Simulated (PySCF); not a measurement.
# 3-chloro-4-methyl-4h-1,2,4-triazole (C3H4ClN3): runs on many settings

Aim: see how 3-chloro-4-methyl-4h-1,2,4-triazole (C3H4ClN3) (`Cn1cnnc1Cl`) answers to the choice of functional, basis, grid and SCF options.

Programs: PySCF 2.14.0, with density-fitted response routines of our own. Each step states its level of theory. These are calculated values for one molecule in the gas phase, unless marked as measured. Atoms count from 0, in the outputs and in this text.

### 1 The molecule as given

11 atoms, charge 0, multiplicity 1; geometry from: GFN2-xTB.

Bonds of the start (Å): C0–N1 1.43, N1–C2 1.36, C2–N3 1.30, N3–N4 1.34, N4–C5 1.30, C5–Cl6 1.69, C5–N1 1.37, C0–H7 1.09, C0–H8 1.09, C0–H9 1.09, C2–H10 1.07.

### 2 NMR shieldings: PBE0/pcSseg-1

The job: settings as JSON, then the geometry in Å.

```
{"job": {"kind": "nmr", "xc": "PBE0", "basis": "pcSseg-1"}, "charge": 0, "multiplicity": 1}
C     -1.416700    -0.072109     0.095337
N      0.015136    -0.063984     0.012079
C      0.903393    -1.081750     0.181709
N      2.120607    -0.661108     0.017688
N      2.079079     0.648189    -0.265582
C      0.827464     1.000165    -0.268210
Cl     0.204602     2.541370    -0.567453
H     -1.750708    -1.072059     0.363726
H     -1.750718     0.639286     0.852228
H     -1.850337     0.211954    -0.865160
H      0.623605    -2.087282     0.417673
```

With the program's defaults for keys left out, this is: GIAO PBE0/pcSseg-1 NMR shielding, non-relativistic, gas phase.

Command:

```console
OMP_NUM_THREADS=1 python probes_run.py task.json out
```

This one command runs all jobs of the session in turn.

The log of the run:

```text
coarse grid: 10552 points
cycle   1  E = -740.5269626926  dE =  1.483e+00  |g| = 4.995e-01  |ddm| = 3.209e+00
cycle   2  E = -740.3747092673  dE =  1.523e-01  |g| = 9.874e-01  |ddm| = 1.266e+00
cycle   3  E = -740.5884568871  dE = -2.137e-01  |g| = 8.629e-02  |ddm| = 8.290e-01
cycle   4  E = -740.5893546040  dE = -8.977e-04  |g| = 5.254e-02  |ddm| = 9.211e-02
cycle   5  E = -740.5899476423  dE = -5.930e-04  |g| = 1.296e-02  |ddm| = 4.987e-02
cycle   6  E = -740.5899823888  dE = -3.475e-05  |g| = 4.525e-03  |ddm| = 1.345e-02
cycle   7  E = -740.5899871180  dE = -4.729e-06  |g| = 7.727e-04  |ddm| = 4.130e-03
final grid: 99840 points
cycle   8  E = -740.6259027882  dE = -3.546e-05  |g| = 6.506e-03  |ddm| = 2.611e-02
cycle   9  E = -740.6259000154  dE =  2.773e-06  |g| = 7.314e-03  |ddm| = 1.157e-02
cycle  10  E = -740.6259120685  dE = -1.205e-05  |g| = 1.238e-03  |ddm| = 6.290e-03
cycle  11  E = -740.6259123587  dE = -2.902e-07  |g| = 3.184e-04  |ddm| = 1.087e-03
cycle  12  E = -740.6259123781  dE = -1.943e-08  |g| = 1.319e-04  |ddm| = 3.335e-04
cycle  13  E = -740.6259123814  dE = -3.271e-09  |g| = 4.575e-05  |ddm| = 1.188e-04
cycle  14  E = -740.6259123818  dE = -4.034e-10  |g| = 1.460e-05  |ddm| = 4.296e-05
converged SCF energy = -740.6259123818

GIAO shielding tensors (ppm)
atom      isotropic    diamagn.    paramagn.     s11        s22        s33       span
  0 C      155.477     245.027     -89.550    136.437    145.547    184.448     48.011
  1 N       78.526     332.279    -253.752    -36.453    109.551    162.480    198.934
  2 C       39.784     251.193    -211.409    -47.215     65.113    101.453    148.668
  3 N      -98.880     326.716    -425.596   -353.937   -124.769    182.068    536.005
  4 N      -94.161     325.676    -419.838   -333.209   -112.181    162.906    496.116
  5 C       37.005     251.229    -214.224    -51.303     73.512     88.806    140.109
  6 Cl     787.576    1145.922    -358.346    565.669    800.461    996.598    430.930
  7 H       28.007      29.082      -1.075     22.763     27.269     33.988     11.225
  8 H       28.130      28.622      -0.492     23.253     26.853     34.285     11.032
  9 H       28.159      28.594      -0.435     23.380     26.612     34.486     11.107
 10 H       23.972      30.577      -6.604     21.265     23.711     26.941      5.676
```

It took 13 s on 1 thread of Arm Neoverse V2, shared host; peak memory 0.69 GiB.

The references, computed at this level on geometries of the same kind, shield at (ppm): ¹H TMS 31.72, ¹³C TMS 186.9, ¹⁵N NH3 267.7, ³⁵Cl HCl 950. Their shielding less the atom's gives the shift. The references are single molecules in the gas phase, so shifts against H2O, NH3, PH3, H3PO4 or CFCl3 are not on the usual liquid scales and can be off by tens of ppm. Atoms listed in one row are averaged.

```csv
atoms,environment,σ (ppm),δ (ppm),δ scaled to CDCl3
C5,aromatic carbon bearing chlorine,37.0,149.9,144.4
C2,aromatic CH between two ring heteroatoms,39.8,147.1,141.7
C0,methyl carbon bonded to N,155.5,31.4,28.8
H10,hydrogen on an aromatic CH between two ring heteroatoms,23.97,7.74,7.41
"H7, H8, H9",hydrogen on a methyl carbon bonded to N,28.10,3.62,3.52
N3,pyridine-type nitrogen of an azole,-98.9,366.6,–
N4,pyridine-type nitrogen of an azole,-94.2,361.9,–
N1,pyrrole-type ring nitrogen,78.5,189.2,–
Cl6,chlorine bonded to C,788,162,–
```

The scaled column applies a straight-line fit of computed shieldings to shifts measured in CDCl3, with any fitted terms for Cl, Br or S neighbours (root-mean-square error 0.16 ppm for H, 1.9 ppm for C).

Charges from the same density, by scheme (e):

```csv
atoms,Mulliken,IAO,Hirshfeld,ESP fit
C0,-0.03,-0.32,-0.05,-0.60
N1,-0.63,-0.10,-0.01,0.22
C2,0.29,0.01,0.04,0.15
N3,-0.26,-0.21,-0.16,-0.34
N4,-0.26,-0.22,-0.17,-0.30
C5,0.41,0.12,0.09,0.22
Cl6,-0.04,0.03,0.02,-0.05
```

Mayer bond orders: C0–N1 0.89, N1–C2 1.15, C2–N3 1.63, N3–N4 1.23, N4–C5 1.58, C5–Cl6 1.04, C5–N1 1.10.

Ring of atoms N1, C2, N3, N4, C5: NICS(0) -11.6, NICS(1) -11.0, NICS(1)zz -28.5 ppm (means of both faces).

### 3 TDDFT and polarisability: PBE0/def2-SVPD

Settings changed since step 2:

```diff
@@ -1,2 +1,2 @@
-{"job": {"kind": "nmr", "xc": "PBE0", "basis": "pcSseg-1"}, "charge": 0, "multiplicity": 1}
+{"job": {"kind": "uv", "xc": "PBE0", "basis": "def2-SVPD", "nstates": 6, "ntriplets": 2}, "charge": 0, "multiplicity": 1}
 C     -1.416700    -0.072109     0.095337
```

Method: TDDFT PBE0/def2-SVPD, vertical, gas phase, core orbitals frozen in the response.

The log of the run:

```text
coarse grid: 10552 points
cycle   1  E = -740.2171083294  dE =  1.418e+00  |g| = 4.801e-01  |ddm| = 5.411e+00
cycle   2  E = -740.0641283466  dE =  1.530e-01  |g| = 9.711e-01  |ddm| = 2.472e+00
cycle   3  E = -740.2765965553  dE = -2.125e-01  |g| = 8.078e-02  |ddm| = 1.596e+00
cycle   4  E = -740.2774237525  dE = -8.272e-04  |g| = 4.953e-02  |ddm| = 1.783e-01
cycle   5  E = -740.2779738739  dE = -5.501e-04  |g| = 1.275e-02  |ddm| = 9.124e-02
cycle   6  E = -740.2780088434  dE = -3.497e-05  |g| = 4.486e-03  |ddm| = 2.527e-02
cycle   7  E = -740.2780137604  dE = -4.917e-06  |g| = 7.497e-04  |ddm| = 7.190e-03
final grid: 99840 points
cycle   8  E = -740.3531475489  dE = -2.856e-05  |g| = 5.903e-03  |ddm| = 9.143e-02
cycle   9  E = -740.3531441971  dE =  3.352e-06  |g| = 7.135e-03  |ddm| = 2.696e-02
cycle  10  E = -740.3531562068  dE = -1.201e-05  |g| = 1.059e-03  |ddm| = 1.379e-02
cycle  11  E = -740.3531564549  dE = -2.481e-07  |g| = 2.390e-04  |ddm| = 1.618e-03
cycle  12  E = -740.3531564652  dE = -1.033e-08  |g| = 1.281e-04  |ddm| = 5.709e-04
cycle  13  E = -740.3531564685  dE = -3.301e-09  |g| = 3.749e-05  |ddm| = 1.925e-04
cycle  14  E = -740.3531564688  dE = -2.863e-10  |g| = 1.401e-05  |ddm| = 6.896e-05
converged SCF energy = -740.3531564688

Static polarisability (au): isotropic 66.699, principal 45.139 71.499 83.459

Singlet excitations
state   eV       nm        f      main configurations
  1   5.7799    214.5   0.00006   H->L 0.99
  2   6.4387    192.6   0.01145   H->L+3 0.98
  3   6.6396    186.7   0.00574   H-1->L+1 0.76, H-1->L+2 0.20
  4   6.7046    184.9   0.17301   H-1->L 0.82, H->L+1 0.13
  5   6.7755    183.0   0.01800   H->L+1 0.75, H-1->L 0.13, H->L+2 0.09
  6   6.8898    180.0   0.00636   H-1->L+2 0.75, H-1->L+1 0.21

Triplet excitations (Tamm-Dancoff, eV): 4.8743 5.3086
```

Run time: 20 s. Hardware: 1 thread of Arm Neoverse V2, shared host; peak memory 0.73 GiB.

The orbitals next to the gap, with their largest atomic shares:

```csv
orbital,eV,atoms
HOMO−3,-9.40,"N4 38 %, N3 28 %, Cl6 17 %"
HOMO−2,-8.88,"N1 34 %, N4 22 %, N3 17 %"
HOMO−1,-7.55,"C2 20 %, Cl6 20 %, N3 18 %"
HOMO,-7.49,"N3 43 %, N4 37 %, C2 8 %"
LUMO,-0.04,"N1 21 %, C5 20 %, C2 19 %"
LUMO+1,0.22,"C0 27 %, Cl6 21 %, H7 10 %"
LUMO+2,0.60,"Cl6 55 %, C5 15 %, H10 7 %"
```

With each of the 6 states as a Gaussian band of 0.4 eV half-width at 1/e, the curve within the window shown has maxima at 184 nm (ε 8,400) L/(mol cm). Beyond the last state computed it falls off for lack of states. The curve at chosen wavelengths:

| nm | ε (L/mol/cm) |
| --- | --- |
| 172 | 2053 |
| 175 | 3839 |
| 177 | 5226 |
| 180 | 7147 |
| 183 | 8294 |
| 185 | 8427 |
| 188 | 7702 |
| 190 | 6765 |
| 193 | 5066 |
| 196 | 3425 |
| 198 | 2507 |
| 201 | 1468 |
| 204 | 799 |
| 206 | 515 |
| 209 | 255 |
| 212 | 120 |
| 214 | 72 |
| 217 | 33 |
| 220 | 15 |
| 222 | 9 |
| 225 | 4 |
| 227 | 3 |
| 230 | 1 |
| 233 | 1 |
| 235 | 1 |
| 238 | 0 |

Further results of this job:

```csv
property,computed
dipole moment (D),5.87
polarisability (Å³),9.88
HOMO–LUMO gap (eV),7.45
−ε(HOMO) (eV),7.49
```

### 4 Shielding tensors: wB97X/aug-cc-pVDZ

Settings changed since step 3:

```diff
@@ -1,2 +1,2 @@
-{"job": {"kind": "uv", "xc": "PBE0", "basis": "def2-SVPD", "nstates": 6, "ntriplets": 2}, "charge": 0, "multiplicity": 1}
+{"job": {"kind": "nmr", "xc": "wB97X", "basis": "aug-cc-pVDZ", "pop": true}, "charge": 0, "multiplicity": 1}
 C     -1.416700    -0.072109     0.095337
```

Method: GIAO wB97X/aug-cc-pVDZ NMR shielding, non-relativistic, gas phase.

The log of the run:

```text
coarse grid: 10552 points
cycle   1  E = -740.9737659868  dE =  1.829e+00  |g| = 6.342e-01  |ddm| = 7.531e+00
cycle   2  E = -740.9430865304  dE =  3.068e-02  |g| = 8.164e-01  |ddm| = 2.925e+00
cycle   3  E = -741.0833645896  dE = -1.403e-01  |g| = 7.221e-02  |ddm| = 1.341e+00
cycle   4  E = -741.0845527727  dE = -1.188e-03  |g| = 4.132e-02  |ddm| = 2.158e-01
cycle   5  E = -741.0849787771  dE = -4.260e-04  |g| = 1.110e-02  |ddm| = 8.124e-02
cycle   6  E = -741.0850186927  dE = -3.992e-05  |g| = 3.687e-03  |ddm| = 3.233e-02
cycle   7  E = -741.0850244153  dE = -5.723e-06  |g| = 1.289e-03  |ddm| = 1.088e-02
final grid: 99840 points
cycle   8  E = -741.1194010659  dE = -8.094e-05  |g| = 6.347e-03  |ddm| = 2.273e-01
cycle   9  E = -741.1194055062  dE = -4.440e-06  |g| = 5.244e-03  |ddm| = 2.919e-02
cycle  10  E = -741.1194115069  dE = -6.001e-06  |g| = 6.703e-04  |ddm| = 9.634e-03
cycle  11  E = -741.1194116103  dE = -1.033e-07  |g| = 3.364e-04  |ddm| = 2.284e-03
cycle  12  E = -741.1194116385  dE = -2.823e-08  |g| = 1.169e-04  |ddm| = 9.493e-04
cycle  13  E = -741.1194116420  dE = -3.539e-09  |g| = 3.695e-05  |ddm| = 2.698e-04
cycle  14  E = -741.1194116425  dE = -4.802e-10  |g| = 1.113e-05  |ddm| = 1.585e-04
converged SCF energy = -741.1194116425

GIAO shielding tensors (ppm)
atom      isotropic    diamagn.    paramagn.     s11        s22        s33       span
  0 C      169.390     195.877     -26.487    153.073    157.691    197.407     44.333
  1 N      102.553     260.599    -158.046     -4.349    128.813    183.197    187.546
  2 C       56.593     258.231    -201.638    -27.918     79.634    118.063    145.980
  3 N      -58.489     307.716    -366.205   -282.622    -90.457    197.612    480.235
  4 N      -55.330     318.778    -374.108   -266.275    -78.872    179.158    445.432
  5 C       51.930     249.085    -197.155    -33.388     91.031     98.147    131.535
  6 Cl     825.349    1145.534    -320.185    623.629    817.454   1034.965    411.336
  7 H       28.190      28.508      -0.318     22.901     27.717     33.953     11.052
  8 H       28.252      24.465       3.788     23.568     27.212     33.977     10.409
  9 H       28.288      24.204       4.084     23.717     26.967     34.179     10.462
 10 H       23.996      34.632     -10.636     21.279     23.543     27.167      5.888
```

It took 28 s on 1 thread of Arm Neoverse V2, shared host; peak memory 0.87 GiB.

This run: δ C5 147.9, C2 143.2, C0 30.4, N3 330.8, H10 7.99, H7 3.74 ppm (means over like atoms).

(Continued in part 2 of 2.)
